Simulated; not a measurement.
# AlBiO4: random occupations of a lattice

Aim: for AlBiO4, see how the arrangement of the elements on one lattice changes energy, volume and gap.

Method: DFT PBE, scalar-relativistic, plane waves, PAW.

**1. The structure to begin with**

The cell holds 18 atoms (Al3Bi3O12): a = 5.387 Å, b = 5.387 Å, c = 5.387 Å, α = 80.41°, β = 70.53°, γ = 60.00°.

The sites of an ideal fluorite lattice, at a guessed lattice constant, take 3 Al, 3 Bi; 12 O (sublattices apart by semicolons), with a shake of 0.02 Å. Warren-Cowley parameters of the first shell (negative: unlike neighbours preferred): Al-Bi +0.00. In a cell this small the draw can fall short of the order aimed at.

The coordinates stand in the first input below.

**2. Relaxation without symmetry, coarse mesh**

A cheap relaxation: coarse mesh, no symmetry, loose thresholds.

input.yaml

```yaml
crystal:
  lattice:
    - [4.3988317, 2.19941585, -2.19941585]
    - [2.19941585, 4.3988317, 2.19941585]
    - [4.3988317, -2.19941585, 2.19941585]
  atoms:
    - { symbol: O, position: [0.4578616492, 0.3348276405, 0.6220524895] }
    - { symbol: O, position: [0.7874396622, 0.6747611947, 0.6198017346] }
    - { symbol: O, position: [0.9619536363, 0.3339723339, 0.1208768692] }
    - { symbol: O, position: [0.2861968231, 0.6664311731, 0.1246545917] }
    - { symbol: O, position: [0.6275379053, 0.0052073466, 0.125334165] }
    - { symbol: O, position: [0.1220848921, 0.9983628834, 0.6335737418] }
    - { symbol: O, position: [0.3831544785, 0.9885778802, 0.8733084601] }
    - { symbol: O, position: [0.7109899631, 0.3267291742, 0.8729236361] }
    - { symbol: O, position: [0.8826548876, 0.9996134093, 0.3677758966] }
    - { symbol: O, position: [0.2072596638, 0.3331754652, 0.3736695689] }
    - { symbol: O, position: [0.535009093, 0.6711714788, 0.3764934945] }
    - { symbol: O, position: [0.0351502119, 0.6678607439, 0.874471876] }
    - { symbol: Al, position: [0.9981423606, 0.0013277121, 0.0043706303] }
    - { symbol: Al, position: [0.327408479, 0.3387046585, 0.9967458151] }
    - { symbol: Al, position: [0.6661473507, 0.6615885623, 0.0082574399] }
    - { symbol: Bi, position: [0.4937543699, 0.0016647088, 0.4984015861] }
    - { symbol: Bi, position: [0.8268917804, 0.3425577252, 0.5002576294] }
    - { symbol: Bi, position: [0.1720510758, 0.6591900199, 0.4993323431] }
  symmetry: { detect: false }
basis:
  ecutwfc: 420
kpoints:
  mp_grid: { grid: [3, 3, 3], shift: [0.0, 0.0, 0.0] }
hamiltonian:
  xc: pbe
scf:
  occupations: { method: gaussian, width: 0.1 }
  lower_state_search: "off"
output:
  forces: true
  stress: true
  eigenvalues: true
relax:
  adjacent_minimum: "off"
  f_tol: 0.04
  max_steps: 50
  cell: { stress_tol: 0.3 }
```

On the command line:

```console
$ dft run input.yaml --threads 4 --pin off --max-ram 9216MiB --backend cpu --events-out ev --progress --plain --runs-dir out
```

Output, cut to the lines that bear on the results:

```text
Warning: RAYON_NUM_THREADS=4 ignored (pool sized by the plan → 4); use --threads N
[...]
Pseudopotentials: kind: paw
Pseudopotential: O, paw, valence charge 6, recommended cutoff 420 eV (normal), O.paw
Pseudopotential: Al, paw, valence charge 3, recommended cutoff 420 eV (normal), Al.paw
Pseudopotential: Bi, paw, valence charge 15, recommended cutoff 420 eV (normal), Bi.paw
Functional definition: PBE
[...]
Crystal: 18 atoms, lattice volume = 127.674 Å³
Basis set: ecut = 420 eV, 2459 PW (Γ), exchange–correlation on 80×80×80 points (8 copies of the dense FFT grid, shifted against one another)
Bands: 81, of which v1, the nominal top of the filled ones, is band 63 counted from 1 (62 counted from 0)
Symmetry: 1 space group operations
k-points: 14 of 27 (time reversal used)
[...]
SCF iter   1: F=—  HF=-45572.002234 eV  |F-HF|=—  |Δ(HF+E_count)|=         —  Δρ=9.59e-3  dr2=7.42e-2  ethr=1.77e-3  ⟨swp⟩=6.4  Hψ=5332  notcnv=0  defer=78
[...]
relax step   1: F+E_penalty+E_count = -45571.98563601 eV  Δ(F+E_penalty+E_count) = +0.000e0 eV  max|allowed force component| = 3.952e0 eV/Å  Δτ_max = 0.0000 Å  P = +209.904 GPa  Ω = 127.674 Å³  (8 SCF iters, dr2 threshold 1.00e-7 eV, accepted)
[...]
relax step   5: F+E_penalty+E_count = -45601.87870431 eV  Δ(F+E_penalty+E_count) = -6.851e-1 eV  max|allowed force component| = 8.188e-1 eV/Å  Δτ_max = 0.2000 Å  P = -9.596 GPa  Ω = 190.731 Å³  energy of the carried Pulay correction = -3.365e-1 eV  (8 SCF iters, dr2 threshold 1.80e-6 eV, accepted)
[...]
relax step   9: F+E_penalty+E_count = -45603.46249086 eV  Δ(F+E_penalty+E_count) = -1.544e-1 eV  max|allowed force component| = 4.566e-1 eV/Å  Δτ_max = 0.2000 Å  P = -2.393 GPa  Ω = 187.574 Å³  energy of the carried Pulay correction = -3.228e-1 eV  (7 SCF iters, dr2 threshold 1.80e-6 eV, accepted)
[...]
relax step  13: F+E_penalty+E_count = -45603.80481722 eV  Δ(F+E_penalty+E_count) = -8.566e-2 eV  max|allowed force component| = 1.262e-1 eV/Å  Δτ_max = 0.1500 Å  P = +0.191 GPa  Ω = 186.477 Å³  energy of the carried Pulay correction = -3.180e-1 eV  (6 SCF iters, dr2 threshold 1.80e-6 eV, accepted)
[...]
relax step  17: F+E_penalty+E_count = -45606.92670465 eV  Δ(F+E_penalty+E_count) = -3.115e0 eV  max|allowed force component| = 6.232e-2 eV/Å  Δτ_max = 0.0000 Å  P = +17.325 GPa  Ω = 186.712 Å³  stress off target by 2.57e1 GPa  SCF on the basis re-selected at this cell (its energy is not [...]
relax step  18: F+E_penalty+E_count = -45607.89555871 eV  Δ(F+E_penalty+E_count) = -9.689e-1 eV  max|allowed force component| = 2.746e-1 eV/Å  Δτ_max = 0.2000 Å  P = +9.317 GPa  Ω = 195.128 Å³  energy of the carried Pulay correction = -5.317e-2 eV  (7 SCF iters, dr2 threshold 1.80e-6 eV, accepted)
relax step  19: F+E_penalty+E_count = -45608.32387713 eV  Δ(F+E_penalty+E_count) = -4.283e-1 eV  max|allowed force component| = 1.774e-1 eV/Å  Δτ_max = 0.1658 Å  P = +3.069 GPa  Ω = 203.614 Å³  energy of the carried Pulay correction = -1.269e-1 eV  (11 SCF iters, dr2 threshold 1.80e-6 eV, accepted)
```

**3. More of the same log: elements placed on the fluorite lattice at random**

Output, continued:

```text
relax step  20: F+E_penalty+E_count = -45608.34272920 eV  Δ(F+E_penalty+E_count) = -1.885e-2 eV  max|allowed force component| = 1.419e-1 eV/Å  Δτ_max = 0.0654 Å  P = -0.119 GPa  Ω = 208.416 Å³  energy of the carried Pulay correction = -1.786e-1 eV  (10 SCF iters, dr2 threshold 1.80e-6 eV, accepted)
relax step  21: F+E_penalty+E_count = -45608.34255059 eV  Δ(F+E_penalty+E_count) = +1.786e-4 eV  max|allowed force component| = 1.302e-1 eV/Å  Δτ_max = 0.0575 Å  P = +0.047 GPa  Ω = 208.683 Å³  energy of the carried Pulay correction = -1.817e-1 eV  (9 SCF iters, dr2 threshold 1.26e-6 eV, accepted)
relax step  22: F+E_penalty+E_count = -45608.34508437 eV  Δ(F+E_penalty+E_count) = -2.534e-3 eV  max|allowed force component| = 4.782e-2 eV/Å  Δτ_max = 0.0225 Å  P = +0.013 GPa  Ω = 208.851 Å³  energy of the carried Pulay correction = -1.837e-1 eV  (9 SCF iters, dr2 threshold 1.06e-6 eV, accepted)
relax step  23: F+E_penalty+E_count = -45608.34708892 eV  Δ(F+E_penalty+E_count) = -2.005e-3 eV  max|allowed force component| = 1.782e-2 eV/Å  Δτ_max = 0.0192 Å  P = -0.020 GPa  Ω = 208.748 Å³  energy of the carried Pulay correction = -1.825e-1 eV  (8 SCF iters, dr2 threshold 1.43e-7 eV, accepted)
relax step  24: F+E_penalty+E_count = -45608.63759367 eV  Δ(F+E_penalty+E_count) = -2.905e-1 eV  max|allowed force component| = 2.201e-2 eV/Å  Δτ_max = 0.0000 Å  P = +0.738 GPa  Ω = 208.748 Å³  stress off target by 2.09e0 GPa  SCF on the basis re-selected at this cell (its energy is not comparable with the rows above)  (9 SCF iters)
relax step  25: F+E_penalty+E_count = -45608.65104211 eV  Δ(F+E_penalty+E_count) = -1.345e-2 eV  max|allowed force component| = 7.507e-2 eV/Å  Δτ_max = 0.0218 Å  P = +0.166 GPa  Ω = 210.302 Å³  energy of the carried Pulay correction = -7.935e-3 eV  (8 SCF iters, dr2 threshold 1.80e-6 eV, accepted)
relax step  26: F+E_penalty+E_count = -45608.65023645 eV  Δ(F+E_penalty+E_count) = +8.057e-4 eV  max|allowed force component| = 3.125e-2 eV/Å  Δτ_max = 0.0288 Å  P = -0.052 GPa  Ω = 211.009 Å³  energy of the carried Pulay correction = -1.148e-2 eV  (9 SCF iters, dr2 threshold 3.52e-7 eV, accepted)
iter 1 solved again at ethr=1.02e-7 eV; its pass at ethr=3.10e-3 eV (dr2=1.28e-4 eV) is discarded
SCF iter   1: F=—  HF=-45608.663180 eV  |F-HF|=—  |Δ(HF+E_count)|=         —  Δρ=2.27e-4  dr2=9.47e-6  ethr=1.02e-7  ⟨swp⟩=4.0  Hψ=8445  notcnv=0
preconditioner: auto → LDOS  [insulator: Δε(μ)=0.686 eV  Ē_g=17.347 eV  σ=0.100 eV  W_gap=0.81  n_scr=56 (ndim 8)  ℏωp=28.7 eV  f_vac=0.020  D(μ)=1.72/eV (n_scr^D=8)  ε∞_Penn≈3.7  β→1.0]
SCF iter   2: F=—  HF=-45608.663757 eV  |F-HF|=—  |Δ(HF+E_count)|=   5.76e-4  Δρ=6.91e-5  dr2=7.13e-6  ethr=7.51e-9  ⟨swp⟩=2.0  Hψ=1807  notcnv=0
SCF iter   3: F=—  HF=-45608.663755 eV  |F-HF|=—  |Δ(HF+E_count)|=   2.27e-6  Δρ=4.11e-5  dr2=3.13e-6  ethr=5.66e-9  ⟨swp⟩=2.0  Hψ=1799  notcnv=0
SCF iter   4: F=—  HF=-45608.663755 eV  |F-HF|=—  |Δ(HF+E_count)|=   3.11e-7  Δρ=1.65e-5  dr2=4.62e-7  ethr=2.48e-9  ⟨swp⟩=2.2  Hψ=1416  notcnv=0
SCF iter   5: F=—  HF=-45608.663755 eV  |F-HF|=—  |Δ(HF+E_count)|=   2.39e-8  Δρ=3.92e-6  dr2=2.55e-8  ethr=3.67e-10  ⟨swp⟩=2.0  Hψ=1578  notcnv=0
SCF iter   6: F=-45608.663755 eV  HF=-45608.663755 eV  |F-HF|=2.97e-9  |Δ(HF+E_count)|=   1.46e-8  Δρ=1.62e-6  dr2=5.31e-9  ethr=5.14e-12  ⟨swp⟩=5.9  Hψ=4151  notcnv=0
SCF 27 converged in 6 iterations: F = -45608.663755 eV  dr2 = 5.31e-9
relax step  27: F+E_penalty+E_count = -45608.66375481 eV  Δ(F+E_penalty+E_count) = -1.352e-2 eV  max|allowed force component| = 3.100e-2 eV/Å  Δτ_max = 0.0000 Å  P = -0.018 GPa  Ω = 211.009 Å³  stress off target by 1.73e-1 GPa  SCF on the basis re-selected at this cell (its energy is not comparable with the rows above)  (6 SCF iters)
basis re-selected at this cell: Δ(F+E_penalty+E_count) = -1.352e-2 eV, ΔP = +0.034 GPa vs the last step (what re-selecting the basis moved, of the pressure what is left beyond the Pulay correction that the steps carried, after the strain that the cell walked since its last selection, with what the two solves' SCF thresholds leave and, on support functions, any second-order correction that the steps lacked; it is no measure of the basis error at this ecutwfc). This SCF's stress stands 1.73e-1 GPa from its target on what of the cell is left free (relax.cell.stress_tol is 3.00e-1 GPa) and its largest allowed force component is 3.10e-2 eV/Å (relax.f_tol is 4.00e-2 eV/Å): within both
SCF converged after 6 iterations
Free energy (F): -45608.663755 eV
Harris-Foulkes:  -45608.663755 eV  (|F-HF|=2.97e-9)
Internal energy: -45608.655167 eV  (E = F + TS)
E sigma→0 (E₀):  -45608.659461 eV
Entropy (-TS):   -0.008588 eV (-0.477 meV/atom)
Fermi energy:    8.424893 eV
--- Per-component energies (eV) ---
  E_band       = -266.430783
  E_kinetic    = 3085.274712
  E_local      = -8716.278135  (includes V_loc(G=0)·N_el)
  E_nonlocal   = 2312.958635
  E_hartree    = 3009.280484
  E_xc         = -1449.565139
  E_vxc        = -1640.031925  (∫ρ·V_xc dr)
  E_paw        = -35309.245417  (= ΣΔE_a)
  E_vpaw       = -1326.942043  (= ΣTr[D̂ρ^β])
  E_aug_tail   = 0.027420  (compensation charges beyond the density's cutoff)
  E_ewald      = -8541.107728
  E_smearing   = -0.008588  (= −TS)
  E_closure    = -0.000000  (closes the sum)
  Σ components = -45608.663755   (vs F -45608.663755, Δ=0.00e0)
--- Forces (eV/Å), atoms counted from 1 ---
  atom   1  O     -0.00107736     0.00815647     0.00349694
  atom   2  O     -0.00849617    -0.01409384    -0.00966974
  atom   3  O      0.00523308     0.00914707     0.01062010
  atom   4  O     -0.00494484    -0.00861662    -0.00203346
  atom   5  O     -0.00873055    -0.00589576     0.00341344
  atom   6  O      0.00303077     0.00276539     0.00565054
  atom   7  O      0.00084599     0.00486049    -0.01486080
  atom   8  O      0.00889561     0.01232840    -0.00553343
  atom   9  O      0.01185273     0.01140651    -0.00417853
  atom  10  O     -0.02105551     0.00718136     0.00484827
  atom  11  O     -0.00547425     0.00145875     0.00118698
  atom  12  O      0.00379056    -0.02251843     0.00759755
  atom  13  Al    -0.00780323     0.00863075    -0.00921197
  atom  14  Al    -0.00925992    -0.01735836     0.00832039
  atom  15  Al     0.00501667    -0.01800520     0.00449403
  atom  16  Bi     0.00975563    -0.00445674    -0.00457824
  atom  17  Bi    -0.01258411     0.01399611     0.00221193
  atom  18  Bi     0.03100445     0.01100952    -0.00177663
  max |Σ_I F_I| component: 4.15e-6 eV/Å
--- Stress (GPa, compression-positive) ---
       -0.057635      -0.002183      -0.147569
       -0.002162      -0.011760      -0.001937
       -0.147582      -0.001958       0.016384
  P = ⅓ Tr σ = -0.0177 GPa (-0.177 kbar)
--- Band table (eV; the first three rows and the last of 14) ---
  k-point 0: bands = ["-14.3522", "-14.2491", "-14.2310", "-14.1587", "-14.1110", "-14.0327", "-13.9921", "-13.9719", "-13.9519", "-13.9206", "-13.9148", "-13.8971", "-13.8883", "-13.8754", "-13.8502", "-10.9935", "-9.4706", "-9.1631", "-9.0479", "-8.8279", "-8.6281", "-8.6035", "-8.5884", "-8.4799", "-8.3176", "-7.9536", "-7.8163", "-1.7220", "-1.6361", "0.2366", "2.4510", "2.7323", "3.1728", "3.4165", "3.5122", "3.6617", "3.9307", "4.1078", "4.3772", "4.6377", "4.8204", "4.8718", "5.0746", "5.3195", "5.3825", "5.7286", "5.7416", "6.0705", "6.2334", "6.4132", "6.5164", "6.8140", "6.8701", "6.9244", "7.0231", "7.0539", "7.1630", "7.3204", "7.4993", "7.6343", "7.7768", "7.9505", "8.2638", "8.3631", "9.7259", "10.2090", "14.1765", "14.4061", "14.7869", "15.2299", "15.4783", "15.5920", "15.9221", "16.5160", "16.8551", "17.1421", "17.6293", "17.8753", "18.0803", "18.3445", "18.6185"]
  k-point 1: bands = ["-14.3473", "-14.2499", "-14.2318", "-14.1578", "-14.1107", "-14.0300", "-13.9913", "-13.9712", "-13.9486", "-13.9203", "-13.9152", "-13.8970", "-13.8889", "-13.8755", "-13.8498", "-10.7696", "-9.6519", "-9.2878", "-9.1166", "-9.0244", "-8.8605", "-8.6614", "-8.5372", "-8.3821", "-8.1861", "-7.8967", "-7.5468", "-1.7821", "-1.6760", "0.6441", "2.2446", "2.6668", "3.2181", "3.4310", "3.5598", "3.6579", "3.9224", "4.0160", "4.3433", "4.6853", "4.7650", "4.9826", "5.0953", "5.5490", "5.6282", "5.7445", "5.8787", "6.0031", "6.1761", "6.2783", "6.3770", "6.6227", "6.8023", "6.8569", "6.9590", "7.1206", "7.2045", "7.3079", "7.4081", "7.5339", "7.6600", "8.0078", "8.1766", "9.1451", "9.6121", "10.0042", "13.9126", "14.2310", "14.6901", "15.2610", "15.4014", "15.7081", "15.9219", "16.3540", "16.6636", "17.0730", "17.4491", "17.6222", "17.9954", "18.3494", "18.6518"]
  k-point 2: bands = ["-14.3680", "-14.2974", "-14.2478", "-14.1110", "-14.0850", "-14.0229", "-13.9843", "-13.9724", "-13.9419", "-13.9229", "-13.9170", "-13.8971", "-13.8826", "-13.8727", "-13.8486", "-10.7273", "-9.9284", "-9.5419", "-9.1808", "-8.8905", "-8.6039", "-8.5499", "-8.4974", "-8.3223", "-8.0246", "-7.9512", "-7.6524", "-1.4329", "-1.2358", "-0.4669", "2.5097", "2.7564", "2.8348", "3.2138", "3.4091", "3.7184", "3.9363", "4.1565", "4.4675", "4.5280", "4.6794", "4.8970", "5.1199", "5.3587", "5.5648", "5.7099", "5.9589", "5.9943", "6.1809", "6.3152", "6.4841", "6.6453", "6.7863", "6.8590", "6.9922", "7.0896", "7.1964", "7.4133", "7.5508", "7.6713", "7.8170", "7.9439", "8.2080", "9.1636", "9.7789", "10.1067", "13.9763", "14.3504", "14.8827", "15.1090", "15.4184", "15.8067", "16.1380", "16.3616", "16.7458", "17.0576", "17.3207", "17.5134", "18.1175", "18.1782", "18.8568"]
  k-point 13: bands = ["-14.3653", "-14.3170", "-14.2402", "-14.1154", "-14.0748", "-14.0104", "-13.9865", "-13.9594", "-13.9399", "-13.9256", "-13.9196", "-13.8976", "-13.8818", "-13.8713", "-13.8506", "-10.2857", "-10.0515", "-9.8590", "-9.3314", "-9.0654", "-8.8685", "-8.5666", "-8.3657", "-8.1305", "-7.9934", "-7.8753", "-7.5693", "-1.2121", "-1.0053", "-0.6017", "2.3888", "2.8027", "3.0084", "3.2833", "3.4567", "3.5675", "3.8713", "3.9790", "4.2818", "4.4221", "4.6126", "4.8213", "5.0573", "5.2997", "5.3552", "5.5819", "5.9437", "6.1705", "6.3585", "6.3854", "6.6153", "6.7128", "6.9177", "6.9769", "7.0350", "7.1158", "7.2980", "7.3855", "7.4888", "7.6854", "7.8931", "8.0134", "8.3599", "9.4849", "9.6651", "9.8968", "13.8061", "14.0699", "14.4092", "14.8007", "15.3131", "15.8276", "16.0777", "16.3004", "16.7229", "16.9867", "17.3363", "17.7497", "18.0509", "18.2213", "18.5466"]
--- Relaxed structure (24 steps of the walk, 23 accepted, 3 SCFs on fresh bases) ---
  F+E_penalty+E_count = -45608.66375481 eV   max|allowed force component| = 3.100e-2 eV/Å   (the final SCF, on the basis selected at the relaxed cell)
  cell:  # Å, volume = 211.0093 Å³
    - [5.65674750209018, 2.7610039957072394, -3.1794005423288163]
    - [2.4386849320429516, 5.402406644988118, 2.2804215578981784]
    - [4.8782712249489, -2.502112810568811, 1.8813391731846845]
  atoms:
    - { symbol: O, position: [0.5195964714192851, 0.3577744586943964, 0.5145136557058054] }
    - { symbol: O, position: [0.7291462935897709, 0.6942347008525259, 0.5812637956116784] }
    - { symbol: O, position: [0.9792326079236492, 0.25186381864338386, 0.15725209176445304] }
    - { symbol: O, position: [0.19892028701410105, 0.6342543915832908, 0.11171139547668615] }
    - { symbol: O, position: [0.7364254281871321, -0.046772742864043926, 0.10959982089694459] }
    - { symbol: O, position: [0.15297510509845152, 0.9452677511562493, 0.7352158013669237] }
    - { symbol: O, position: [0.44034751975300046, 1.079413469463229, 0.8684469507712773] }
    - { symbol: O, position: [0.6900012574899687, 0.43830130762405545, 0.9242910008695725] }
    - { symbol: O, position: [0.9108102484476336, 0.964967176297847, 0.4539202795277142] }
    - { symbol: O, position: [0.2065728797645247, 0.3003442748353673, 0.3829050899252565] }
    - { symbol: O, position: [0.4606232765417294, 0.7846909738310525, 0.2608994088538501] }
    - { symbol: O, position: [0.030682529751430154, 0.5540226993099414, 0.8216186161779652] }
    - { symbol: Al, position: [1.0031800247728775, -0.04538765167345793, 0.07622911254452891] }
    - { symbol: Al, position: [0.18817037133631842, 0.3657140815305489, 1.0350614243881175] }
    - { symbol: Al, position: [0.6826341147416536, 0.7471261272421901, -0.0657152086279554] }
    - { symbol: Bi, position: [0.4892843713629551, 0.01618808167117708, 0.4866833109192809] }
    - { symbol: Bi, position: [0.8435528282145, 0.3116584811101938, 0.5589013240208135] }
    - { symbol: Bi, position: [0.21953266709101626, 0.6520627112920534, 0.47950409770708735] }
```

It took 51 s on 4 threads of AMD EPYC 9R45 (Zen 5), shared host; peak memory 0.82 GiB.

Relaxation path:

```
step  energy from step 1 (eV/cell)  largest force component (eV/Å)  pressure (GPa)  volume (Å³)
   1                        0.0000                          3.9520          209.90       127.67
   2                      -18.4622                          1.6368          101.65       146.31
   3                      -26.8063                          0.7014           39.14       165.44
   4                      -29.2079                          0.4999            7.50       179.98
   5                      -29.8931                          0.8188           -9.60       190.73
   6                      -30.6424                          0.8515           -8.17       191.14
   7                      -31.1584                          0.7051            1.44       185.97
   8                      -31.3225                          0.3068            0.63       186.66
   9                      -31.4769                          0.4566           -2.39       187.57
 10x                      -31.4537                          1.2770           -1.09       186.70
  11                      -31.6057                          0.4093           -1.66       187.08
  12                      -31.7335                          0.2497           -1.09       186.84
  13                      -31.8192                          0.1262            0.19       186.48
  14                      -31.8184                          0.1385            0.00       186.94
  15                      -31.8214                          0.1219           -0.05       186.87
  16                      -31.8266                          0.0166            0.01       186.71
  17                      -34.9411                          0.0623           17.32       186.71
  18                      -35.9099                          0.2746            9.32       195.13
  19                      -36.3382                          0.1774            3.07       203.61
  20                      -36.3571                          0.1419           -0.12       208.42
  21                      -36.3569                          0.1302            0.05       208.68
  22                      -36.3594                          0.0478            0.01       208.85
  23                      -36.3615                          0.0178           -0.02       208.75
  24                      -36.6520                          0.0220            0.74       208.75
  25                      -36.6654                          0.0751            0.17       210.30
  26                      -36.6646                          0.0313           -0.05       211.01
  27                      -36.6781                          0.0310           -0.02       211.01
```

Step 1 is the start. Steps 17, 24, 27 repeat the geometry before on a plane-wave basis chosen anew for that cell, so the energy can jump there without any move; the table keeps such jumps. 1 step was tried and not accepted (marked x).

| input's cell | before | after | change |
| --- | --- | --- | --- |
| a (Å) | 5.387 | 7.052 | +30.9 % |
| b (Å) | 5.387 | 6.351 | +17.9 % |
| c (Å) | 5.387 | 5.796 | +7.6 % |
| α (°) | 80.41 | 85.84 | +5.44° |
| β (°) | 70.53 | 68.91 | -1.61° |
| γ (°) | 60.00 | 61.37 | +1.37° |
| volume (Å³/atom) | 7.09 | 11.72 | +65.3 % |

Largest move: O11, 1.03 Å, apart from the change of the cell.

[end of part 1 of 2]
